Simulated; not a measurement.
This geometry of a periodic cell of 26 atoms, Mg$_{6}$O$_{7}$ (surface MgO(111), adsorbate O2) is a first-order saddle point. Atoms 1 to 8 are held.

Level of theory: DFT LDA, scalar-relativistic, plane waves, PAW. Settings: PAW set soft_1, cutoff 420 eV, k mesh 2x2x1, gaussian smearing 0.05 eV, spin collinear.

```xyz
26
Lattice="5.6328 0.0000 0.0000 2.8164 4.8782 0.0000 0.0000 0.0000 16.7490" Properties=species:S:1:pos:R:3
Mg 0.000 0.000 1.000
O 4.225 4.065 2.150
Mg 1.408 2.439 1.000
O 2.816 1.626 2.150
Mg 2.816 0.000 1.000
O 7.041 4.065 2.150
Mg 4.225 2.439 1.000
O 5.633 1.626 2.150
Mg 5.633 3.259 3.473
O 1.408 2.417 4.567
Mg 4.225 0.807 3.457
O 5.633 0.026 4.634
Mg 2.816 3.259 3.473
O 4.225 2.417 4.567
Mg 1.408 0.807 3.457
O 2.816 0.026 4.635
Mg 2.816 1.674 5.869
O 4.225 0.829 7.108
Mg 4.225 4.006 5.967
O 5.633 3.211 6.928
Mg 5.633 1.674 5.869
O 1.408 0.828 7.107
Mg 7.041 4.006 5.967
O 2.816 3.211 6.928
O 1.406 0.860 8.367
O -1.406 0.855 8.368
```

Problem. Which two structures does it join? (They come from a converged band through this point; their orientation in space is the band's.)

Solution. The atom that moves furthest is O25, by 1.21 Å.

Initial state:

```xyz
26
Lattice="5.6328 0.0000 0.0000 2.8164 4.8782 0.0000 0.0000 0.0000 16.7490" Properties=species:S:1:pos:R:3
Mg 0.000 0.000 1.000
O 4.225 4.065 2.150
Mg 1.408 2.439 1.000
O 2.816 1.626 2.150
Mg 2.816 0.000 1.000
O 7.041 4.065 2.150
Mg 4.225 2.439 1.000
O 5.633 1.626 2.150
Mg 5.633 3.268 3.470
O 1.416 2.418 4.561
Mg 4.221 0.806 3.463
O 5.633 0.017 4.617
Mg 2.817 3.253 3.475
O 4.218 2.419 4.561
Mg 1.412 0.806 3.463
O 2.817 0.033 4.663
Mg 2.817 1.602 5.970
O 4.419 0.784 7.098
Mg 4.190 3.984 5.974
O 5.634 3.244 6.911
Mg 5.633 1.730 5.785
O 1.211 0.790 7.094
Mg 7.078 3.981 5.974
O 2.818 3.151 6.962
O 0.804 0.826 8.306
O -0.804 0.822 8.308
```

Final state:

Only the atoms that move by more than 0.05 Å are listed.
```
Mg17 2.816 1.727 5.784
O18 4.033 0.788 7.094
Mg19 4.258 3.984 5.979
O20 5.634 3.151 6.961
Mg21 5.633 1.608 5.960
O22 1.600 0.788 7.097
Mg23 7.009 3.984 5.978
O24 2.817 3.238 6.912
O25 2.012 0.830 8.306
O26 -2.010 0.831 8.304
```

Problem. How far does it lie above each of them?

Solution. 0.81 eV above the first and 0.81 eV above the second. This is the barrier of this one path; another mechanism may lie lower. Limits of this set-up: coarse k mesh, thin slab, slab without dipole correction, no dispersion correction for a molecule that may bind weakly, PAW files made for another functional.

Run time: 9.5 min on 4 threads of Intel(R) Xeon(R) 6975P-C (Granite Rapids) (shared host), peak memory 4.2 GiB.
